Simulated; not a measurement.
# ThH₂ with one H vacancy: a line through a two-coordinate scan, part 2 of 2

How does the energy of ThH₂ with one H vacancy (11 atoms in the cell) vary with path of H9 from its site (0) to the vacancy (1), 2.458 Å, at shift of H9 across the path, along [0 1 0] = −0.525 Å?

DFT PBE, scalar-relativistic, plane waves, PAW.

**8. Point (0.125, −0.525 Å)**

input.yaml reads:

```yaml
crystal:
  lattice:
    - [4.0656074621, 4.0656074621, 0.0]
    - [4.0656074621, -4.0656074621, 0.0]
    - [-4.0656074621, 0.0, -4.9157668018]
  atoms:
    - { symbol: Th, position: [0.5, 0.5, 0.0] }
    - { symbol: Th, position: [0.25, 0.75, 0.5] }
    - { symbol: Th, position: [0.0, 0.0, 0.0] }
    - { symbol: Th, position: [0.75, 0.25, 0.5] }
    - { symbol: H, position: [0.125, 0.625, 0.75] }
    - { symbol: H, position: [0.875, 0.875, 0.25] }
    - { symbol: H, position: [0.625, 0.125, 0.75] }
    - { symbol: H, position: [0.375, 0.875, 0.25] }
    - { symbol: H, position: [0.0916840028, 0.2208159972, 0.8125] }
    - { symbol: H, position: [0.875, 0.375, 0.25] }
    - { symbol: H, position: [0.625, 0.625, 0.75] }
basis:
  ecutwfc: 420
kpoints:
  mp_grid: { grid: [6, 6, 6] }
hamiltonian:
  xc: pbe
scf:
  occupations: { method: gaussian, width: 0.15 }
output:
  forces: true
  stress: true
  eigenvalues: true
  write_density: true
  write_potential: true
  elf: true
  volumetric_format: npy
```

Command:

```sh
> dft run input.yaml --threads 4 --pin off --max-ram 10240MiB --backend cpu --events-out ev --progress --plain --runs-dir out
```

Log:

```text
Warning: RAYON_NUM_THREADS=4 ignored (pool sized by the plan → 4); use --threads N
Engine: dft, aarch64-unknown-linux-gnu
Pseudopotentials: kind: paw
Pseudopotential: Th, paw, valence charge 12, recommended cutoff 420 eV (normal), Th.paw
Pseudopotential: H, paw, valence charge 1, recommended cutoff 420 eV (normal), H.paw
Functional definition: PBE
  parameter kappa = 0.804
  parameter beta = 0.06672455060314922
  exchange = pbe_x(kappa = kappa, mu = beta*pi^2/3)
  correlation = pbe_c(beta = beta)
Crystal: 11 atoms, lattice volume = 162.507 Å³
Basis set: ecut = 420 eV, 3177 PW (Γ), exchange–correlation on 80×80×90 points (8 copies of the dense FFT grid, shifted against one another)
Bands: 39, of which v1, the nominal top of the filled ones, is band 28 counted from 1 (27 counted from 0)
Symmetry: 2 space group operations
Space group: Cm (ITA 8), of the structure as read, at distance tolerance 5.5e-5 Å
k-points: 68 of 216 (time reversal used)
Non-local potential: Th, projectors of the file, l = 0: 3, l = 1: 2, l = 2: 2, l = 3: 3
Non-local potential: H, projectors of the file, l = 0: 2, l = 1: 1
PAW form: soft (Blöchl's): semilocal exchange-correlation on the pseudo side does not see the compensation charge
PAW one-centre angular grid: Th, 590 points (default); XC on 64 Gauss nodes
PAW one-centre angular grid: H, 110 points (default); XC on 64 Gauss nodes
Initial density: superposition of atomic densities (neutral atoms: chi_scale 0, normalization atom), corrected by the library's trained network
Initial wavefunctions: pseudopotential atomic-orbital guess
Functional: x = pbe(κ = 0.804, μ = 0.2195149727645171), c = pbe(β = 0.06672455060314922)
SCF iter   1: F=—  HF=-53050.304939 eV  |F-HF|=—  |Δ(HF+E_count)|=         —  Δρ=5.09e-3  dr2=5.58e-2  ethr=1.77e-3  ⟨swp⟩=4.6  Hψ=10666  notcnv=0
preconditioner: auto → Kerker (q_TF=auto, 2.278 Å⁻¹)  [metal: Δε(μ)=0.019 eV  Ē_g=11.857 eV  σ=0.150 eV  W_gap=0.07  n_scr=34 (ndim 8)  ℏωp=20.0 eV  f_vac=0.000  D(μ)=4.62/eV (n_scr^D=34)]
SCF iter   2: F=—  HF=-53050.299813 eV  |F-HF|=—  |Δ(HF+E_count)|=   5.13e-3  Δρ=3.13e-3  dr2=2.31e-2  ethr=1.01e-4  ⟨swp⟩=1.4  Hψ=3231  notcnv=0
SCF iter   3: F=—  HF=-53050.297349 eV  |F-HF|=—  |Δ(HF+E_count)|=   2.46e-3  Δρ=4.38e-4  dr2=4.23e-4  ethr=4.20e-5  ⟨swp⟩=2.8  Hψ=3725  notcnv=0
SCF iter   4: F=—  HF=-53050.297336 eV  |F-HF|=—  |Δ(HF+E_count)|=   1.35e-5  Δρ=1.47e-4  dr2=5.84e-5  ethr=7.69e-7  ⟨swp⟩=2.9  Hψ=4492  notcnv=0
SCF iter   5: F=—  HF=-53050.297410 eV  |F-HF|=—  |Δ(HF+E_count)|=   7.49e-5  Δρ=3.00e-5  dr2=2.09e-6  ethr=1.06e-7  ⟨swp⟩=2.7  Hψ=3918  notcnv=0
SCF iter   6: F=-53050.297410 eV  HF=-53050.297410 eV  |F-HF|=3.58e-8  |Δ(HF+E_count)|=   1.94e-7  Δρ=6.39e-6  dr2=9.86e-8  ethr=1.82e-10  ⟨swp⟩=19.8  Hψ=24484  notcnv=0
SCF 1 converged in 6 iterations: F = -53050.297410 eV  dr2 = 9.86e-8
SCF converged after 6 iterations
Free energy (F): -53050.297410 eV
Harris-Foulkes:  -53050.297410 eV  (|F-HF|=3.58e-8)
Internal energy: -53050.242881 eV  (E = F + TS)
E sigma→0 (E₀):  -53050.270146 eV
Entropy (-TS):   -0.054529 eV (-4.957 meV/atom)
Fermi energy:    12.797803 eV
--- Per-component energies (eV) ---
  E_band       = -121.153028
  E_kinetic    = 995.082935
  E_local      = -1537.992927  (includes V_loc(G=0)·N_el)
  E_nonlocal   = 639.571928
  E_hartree    = 381.181569
  E_xc         = -1619.390501
  E_vxc        = -792.797290  (∫ρ·V_xc dr)
  E_paw        = -48195.433707  (= ΣΔE_a)
  E_vpaw       = -187.376031  (= ΣTr[D̂ρ^β])
  E_aug_tail   = -0.008458  (compensation charges beyond the density's cutoff)
  E_ewald      = -3713.253718
  E_smearing   = -0.054529  (= −TS)
  E_closure    = 0.000000  (closes the sum)
  Σ components = -53050.297410   (vs F -53050.297410, Δ=0.00e0)
--- Forces (eV/Å), atoms counted from 1 ---
  atom   1  Th    -0.29449129    -0.15208468    -0.02567102
  atom   2  Th     0.00000000     0.25692447    -0.22966517
  atom   3  Th     0.29449129    -0.15208468    -0.02567102
  atom   4  Th     0.00000000    -0.70767488     0.41849088
  atom   5  H      0.00435934     0.02282557     0.00639921
  atom   6  H      0.00000000     0.07094165    -0.02676017
  atom   7  H     -0.00435934     0.02282557     0.00639921
  atom   8  H     -0.03328674     0.00880299     0.01250038
  atom   9  H      0.00000000     0.63809171    -0.18628331
  atom  10  H      0.03328674     0.00880299     0.01250038
  atom  11  H      0.00000000    -0.01737691     0.03773781
  max |Σ_I F_I| component: 2.28e-5 eV/Å
--- Stress (GPa, compression-positive) ---
       -0.523631       0.000000       0.000000
        0.000000      -0.136636      -0.918410
        0.000000      -0.918410       0.596693
  P = ⅓ Tr σ = -0.0212 GPa (-0.212 kbar)
--- Band table (eV; the first three rows and the last of 68) ---
  k-point 0: bands = ["-27.1272", "-27.0019", "-26.9646", "-26.9081", "-5.7000", "-5.3858", "-5.3481", "-5.2844", "-5.1732", "-5.0935", "-5.0917", "-4.9727", "-4.9278", "-4.4103", "-4.4097", "-4.3655", "4.9178", "6.4306", "8.3691", "8.3732", "8.4761", "8.8711", "9.7680", "10.2017", "11.8402", "11.8901", "12.8325", "12.9655", "13.1321", "13.4580", "13.5050", "13.9595", "13.9911", "14.0640", "14.1866", "14.2633", "14.2816", "14.3548", "14.3756"]
  k-point 1: bands = ["-27.1199", "-27.0017", "-26.9649", "-26.9157", "-5.6710", "-5.6590", "-5.4929", "-5.0752", "-5.0564", "-5.0145", "-4.9688", "-4.9094", "-4.9033", "-4.4968", "-4.4571", "-4.4513", "5.2237", "6.5332", "7.7314", "8.1314", "8.8505", "8.9723", "9.3920", "10.5839", "11.1676", "11.1869", "12.7738", "13.0069", "13.1377", "13.9604", "13.9794", "14.0988", "14.1255", "14.2013", "14.2058", "14.2214", "14.2504", "14.2847", "14.4216"]
  k-point 2: bands = ["-27.1035", "-27.0007", "-26.9653", "-26.9332", "-5.8803", "-5.7338", "-5.4329", "-4.9479", "-4.9444", "-4.9192", "-4.8733", "-4.7955", "-4.7681", "-4.6830", "-4.5798", "-4.5762", "6.0315", "6.8061", "7.2422", "7.6551", "8.1481", "9.0088", "9.3793", "10.3190", "10.4180", "11.3532", "12.7235", "13.1833", "13.2163", "13.8803", "13.9319", "14.0200", "14.0808", "14.1842", "14.2556", "14.3854", "14.4000", "14.4440", "14.4709"]
  k-point 67: bands = ["-27.0923", "-26.9833", "-26.9815", "-26.9456", "-5.9107", "-5.7670", "-5.4384", "-5.2993", "-4.9909", "-4.9770", "-4.7668", "-4.7443", "-4.7002", "-4.6639", "-4.4646", "-4.4114", "6.0612", "6.3999", "7.1925", "8.0744", "8.3721", "9.0227", "9.5482", "11.8965", "11.9597", "12.3405", "12.5130", "12.5530", "13.4475", "13.4784", "13.5458", "13.5544", "13.6681", "13.6857", "13.8954", "14.0158", "14.1383", "14.2227", "14.2686"]
```

Wall time 14 s (4 threads of Arm Neoverse V1, shared host); peak memory 0.67 GiB.

Axes a, b and c in the maps are those of this run's conventional cell (a, b, c = 8.131, 8.131, 6.379 Å).

Density in a lattice plane of the grid's cell (edges 8.13 and 6.38 Å, at 0.000 of the third edge), which holds Th and H.

Ten even steps from '0' (0.08 e/Å³) to '9' (1.89 e/Å³):
```
574100002774574100002774
731011013788731011013788
111342113554111342113554
014941001110014941001110
024310000000024310000000
011000000000011000000000
000000000000000000000000
000000000000000000000000
000000000000000000000000
000000000011000000000011
000000001342000000001342
001110014941001110014941
145531124311145531124311
788731011013788731011013
547720000147547720000147
247300000374247300000374
```
Columns run along the first of these edges and rows up along the second, over one cell in 24 and 16 even steps from the bottom left corner. Atoms in the plane (fractional): Th at (0.50, 0.00), Th at (0.00, 0.00), H at (0.12, 0.75), H at (0.63, 0.75), H at (0.37, 0.25), H at (0.87, 0.25).

ELF in the same plane.

Ten even steps from '0' (0.04) to '9' (1.00):
```
176112214840176112214840
862388326877862388326877
426999325787426999325787
179997113431179997113431
699983111112699983111112
688632222223688632222223
232234454322232234454322
001245554211001245554211
222344443223222344443223
632222223688632222223688
621111138999621111138999
113431179997113431179997
378762399962378762399962
877862388326877862388326
104841221177104841221177
017610001670007610001671
```
Columns run along the first of these edges and rows up along the second, over one cell in 24 and 16 even steps from the bottom left corner. Atoms in the plane (fractional): Th at (0.50, 0.00), Th at (0.00, 0.00), H at (0.12, 0.75), H at (0.63, 0.75), H at (0.37, 0.25), H at (0.87, 0.25).

Both are smooth fields of the valence electrons: close to the nuclei they are not physical.

Outside the cores ELF peaks at 1.00 at H; 0.78 between the atoms, 2.2 Å from H.

**9. Point (0.250, −0.525 Å)**

input.yaml, as its differences from that of step 8:

```diff
@@ -14,3 +14,3 @@
     - { symbol: H, position: [0.375, 0.875, 0.25] }
-    - { symbol: H, position: [0.0916840028, 0.2208159972, 0.8125] }
+    - { symbol: H, position: [0.1229340028, 0.2520659972, 0.875] }
     - { symbol: H, position: [0.875, 0.375, 0.25] }
```

Command:

```sh
> dft run input.yaml --threads 4 --pin off --max-ram 10240MiB --backend cpu --events-out ev --progress --plain --runs-dir out
```

Log, cut to the lines that bear on the results:

```text
[...]
SCF converged after 7 iterations
Free energy (F): -53050.221521 eV
[...]
E sigma→0 (E₀):  -53050.193383 eV
Entropy (-TS):   -0.056277 eV (-5.116 meV/atom)
Fermi energy:    12.799074 eV
[...]
--- Forces (eV/Å), atoms counted from 1 ---
  atom   1  Th    -0.04348067    -0.06663180    -0.14971311
  atom   2  Th     0.00000000     0.28716791    -0.17915393
  atom   3  Th     0.04348067    -0.06663180    -0.14971311
  atom   4  Th     0.00000000    -0.09740025    -0.12182430
  atom   5  H     -0.00310933     0.01691821     0.01250598
  atom   6  H      0.00000000     0.07090903    -0.04080692
  atom   7  H      0.00310933     0.01691821     0.01250598
  atom   8  H     -0.03004136     0.00423174     0.01068857
[...]
--- Stress (GPa, compression-positive) ---
        1.052632       0.000000       0.000000
        0.000000      -0.931453      -0.175562
        0.000000      -0.175561      -0.433938
  P = ⅓ Tr σ = -0.1043 GPa (-1.043 kbar)
--- Band table (eV; the first three rows and the last of 68) ---
[...]
```

Wall time 15 s (4 threads of Arm Neoverse V1, shared host); peak memory 0.67 GiB.

**10. The run at (0.375, −0.525 Å)**

input.yaml, as its differences from that of step 9:

```diff
@@ -14,3 +14,3 @@
     - { symbol: H, position: [0.375, 0.875, 0.25] }
-    - { symbol: H, position: [0.1229340028, 0.2520659972, 0.875] }
+    - { symbol: H, position: [0.1541840028, 0.2833159972, 0.9375] }
     - { symbol: H, position: [0.875, 0.375, 0.25] }
```

Command:

```sh
> dft run input.yaml --threads 4 --pin off --max-ram 10240MiB --backend cpu --events-out ev --progress --plain --runs-dir out
```

Log, cut to the lines that bear on the results:

```text
Warning: RAYON_NUM_THREADS=4 ignored (pool sized by the plan → 4); use --threads N
[...]
Pseudopotentials: kind: paw
Pseudopotential: Th, paw, valence charge 12, recommended cutoff 420 eV (normal), Th.paw
Pseudopotential: H, paw, valence charge 1, recommended cutoff 420 eV (normal), H.paw
Functional definition: PBE
[...]
Crystal: 11 atoms, lattice volume = 162.507 Å³
Basis set: ecut = 420 eV, 3177 PW (Γ), exchange–correlation on 80×80×90 points (8 copies of the dense FFT grid, shifted against one another)
Bands: 39, of which v1, the nominal top of the filled ones, is band 28 counted from 1 (27 counted from 0)
Symmetry: 2 space group operations
Space group: Cm (ITA 8), of the structure as read, at distance tolerance 5.5e-5 Å
k-points: 68 of 216 (time reversal used)
[...]
SCF converged after 6 iterations
Free energy (F): -53050.033159 eV
[...]
E sigma→0 (E₀):  -53050.005696 eV
Entropy (-TS):   -0.054926 eV (-4.993 meV/atom)
Fermi energy:    12.803267 eV
[...]
--- Forces (eV/Å), atoms counted from 1 ---
  atom   1  Th     0.19050606     0.03205347    -0.14286041
  atom   2  Th     0.00000000     0.28043644    -0.05453820
  atom   3  Th    -0.19050606     0.03205347    -0.14286041
  atom   4  Th     0.00000000     0.12895970    -0.23561354
  atom   5  H     -0.01404804     0.00837248     0.01008022
  atom   6  H      0.00000000     0.06592118    -0.04001661
  atom   7  H      0.01404804     0.00837248     0.01008022
  atom   8  H     -0.02720385     0.00066586     0.00458037
[...]
--- Stress (GPa, compression-positive) ---
        2.494901       0.000000       0.000000
        0.000000      -1.144277       0.040605
        0.000000       0.040605      -1.394607
  P = ⅓ Tr σ = -0.0147 GPa (-0.147 kbar)
--- Band table (eV; the first three rows and the last of 68) ---
[...]
```

Wall time 14 s (4 threads of Arm Neoverse V1, shared host); peak memory 0.67 GiB.

**11. The run at (0.500, −0.525 Å)**

input.yaml, as its differences from that of step 10:

```diff
@@ -14,3 +14,3 @@
     - { symbol: H, position: [0.375, 0.875, 0.25] }
-    - { symbol: H, position: [0.1541840028, 0.2833159972, 0.9375] }
+    - { symbol: H, position: [0.1854340028, 0.3145659972, 1.0] }
     - { symbol: H, position: [0.875, 0.375, 0.25] }
```

Command:

```sh
> dft run input.yaml --threads 4 --pin off --max-ram 10240MiB --backend cpu --events-out ev --progress --plain --runs-dir out
```

Log, cut to the lines that bear on the results:

```text
[...]
SCF converged after 6 iterations
Free energy (F): -53049.941344 eV
[...]
E sigma→0 (E₀):  -53049.914817 eV
Entropy (-TS):   -0.053054 eV (-4.823 meV/atom)
Fermi energy:    12.803389 eV
[...]
--- Forces (eV/Å), atoms counted from 1 ---
  atom   1  Th     0.27802138     0.07523174     0.00000000
  atom   2  Th     0.00000000     0.22648963     0.11696122
  atom   3  Th    -0.27802138     0.07523174     0.00000000
  atom   4  Th     0.00000000     0.22648963    -0.11696122
  atom   5  H     -0.02277970     0.00189346     0.00301040
  atom   6  H      0.00000000     0.05631972    -0.03784869
  atom   7  H      0.02277970     0.00189346     0.00301040
  atom   8  H     -0.02277970     0.00189346    -0.00301040
[...]
--- Stress (GPa, compression-positive) ---
        3.074429       0.000000       0.000000
        0.000000      -1.160971       0.000000
        0.000000       0.000000      -1.769753
  P = ⅓ Tr σ = 0.0479 GPa (0.479 kbar)
--- Band table (eV; the first three rows and the last of 46) ---
[...]
```

Run time: 9.7 s. Hardware: 4 threads of Arm Neoverse V1, shared host; peak memory 0.59 GiB.

**12. What came out**

What follows sums up all 2 parts.

| path of H9 from its site (0) to the vacancy (1), 2.458 Å | step | energy (eV) | slope (eV per unit fraction) | pressure (GPa) | largest force on an atom (eV/Å) |
| --- | --- | --- | --- | --- | --- |
| −0.125 | 3 | 0.96 | −7.5 | 1.53 | 5.39 |
| 0.000 | 5 | 0.25 | −3.8 | 0.49 | 2.60 |
| 0.125 | 8 | 0.00 | −0.5 | −0.02 | 0.82 |
| 0.250 | 9 | 0.08 | 1.4 | −0.10 | 0.59 |
| 0.375 | 10 | 0.26 | 1.3 | −0.01 | 0.81 |
| 0.500 | 11 | 0.36 | 0.0 | 0.05 | 0.72 |
| 0.625 | – | 0.26 | −1.3 | −0.01 | 0.81 |
| 0.750 | – | 0.08 | −1.4 | −0.10 | 0.59 |
| 0.875 | – | 0.00 | 0.5 | −0.02 | 0.82 |
| 1.000 | – | 0.25 | 3.8 | 0.49 | 2.60 |
| 1.125 | – | 0.96 | 7.5 | 1.53 | 5.39 |

Energies count from the lowest point of the line. Rows without a step come from runs not printed here or follow by symmetry. Slopes come from the forces (and the stress, where the cell changes), not from differences of energies.

```
                                                     run                                      outcome
        step 4, run with ecutwfc 500 eV (against step 3)                                -1.3 meV/atom
step 6, run with mp_grid.grid [1, 1, 1] (against step 5)  converged, 8 SCF cycles; not a sound result
```

In words: Along the line the energy is lowest at 0.125. The line crosses 2 dips, all of one depth. Energies and slopes round the minimum, fitted together, put the minimum at 0.1475, with a curvature of about 19 eV per (unit fraction)². The highest point computed, at −0.125, lies 0.96 eV above the lowest. This is one cut through a surface in two coordinates; the map's lowest point lies off it. The runs treat Th without spin-orbit coupling.
